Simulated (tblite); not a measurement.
# C8H19B: the cost of one run

The runs use tblite 0.8.0 and PySCF 2.14.0, with density-fitted response routines of our own; the level of theory stands in each step. All values are computed, except where a source is named. Atoms are numbered from 0 throughout.

## Step 1: The molecule as given

28 atoms, charge 0, multiplicity 1; geometry from: force field or distance geometry start.

Bonds of the start (Å): C0–C1 1.50, C1–C2 1.48, C2–C3 1.56, C2–C4 1.52, C2–C5 1.45, C5–B6 1.56, B6–C7 1.59, B6–C8 1.61, C0–H9 1.12, C0–H10 1.11, C0–H11 1.10, C1–H12 1.13, C1–H13 1.12, C3–H14 1.13, C3–H15 1.09, C3–H16 1.10, C4–H17 1.11, C4–H18 1.09, C4–H19 1.10, C5–H20 1.13, C5–H21 1.13, C7–H22 1.13, C7–H23 1.09, C7–H24 1.11, C8–H25 1.10, C8–H26 1.08, C8–H27 1.11.

## Step 2: Relaxing the molecule with GFN2-xTB

The job: settings as JSON, then the geometry in Å.

```
{"job": {"kind": "relax", "xc": "GFN2-xTB", "basis": "xTB"}, "charge": 0, "multiplicity": 1}
C     -1.794300     1.082400     1.257800
C     -1.488600    -0.312600     0.799900
C     -0.768800    -0.412600    -0.485000
C     -1.749100     0.258200    -1.494500
C     -0.790800    -1.879300    -0.884800
C      0.486000     0.278800    -0.707500
B      1.727100    -0.043100     0.177500
C      1.840100     0.058100     1.759500
C      3.111000     0.421900    -0.509600
H     -2.852600     1.351500     0.999600
H     -1.714500     1.210900     2.359100
H     -1.185400     1.836200     0.743500
H     -2.512000    -0.761400     0.622400
H     -1.099400    -0.980800     1.615400
H     -2.313800     1.089800    -0.980900
H     -2.401400    -0.479300    -1.952400
H     -1.146800     0.730000    -2.280700
H     -0.914400    -2.447700     0.059000
H      0.135900    -2.173900    -1.383400
H     -1.699600    -2.066400    -1.479000
H      0.785800     0.013600    -1.758900
H      0.424000     1.402800    -0.773500
H      2.449600     0.968600     2.036000
H      0.900200     0.133500     2.297100
H      2.384600    -0.850700     2.082700
H      3.303600    -0.213700    -1.388000
H      3.955500     0.361200     0.167600
H      2.907100     1.451400    -0.884900
```

Started as:

```console
$ OMP_NUM_THREADS=1 python probes_run.py task.json out
```

The driver reads the jobs from task.json and runs them one after another.

Q: Estimate the wall time and peak memory of this first job on 1 thread of Arm Neoverse N1, shared host.

About 3.6 s, with a peak of 0.19 GiB.
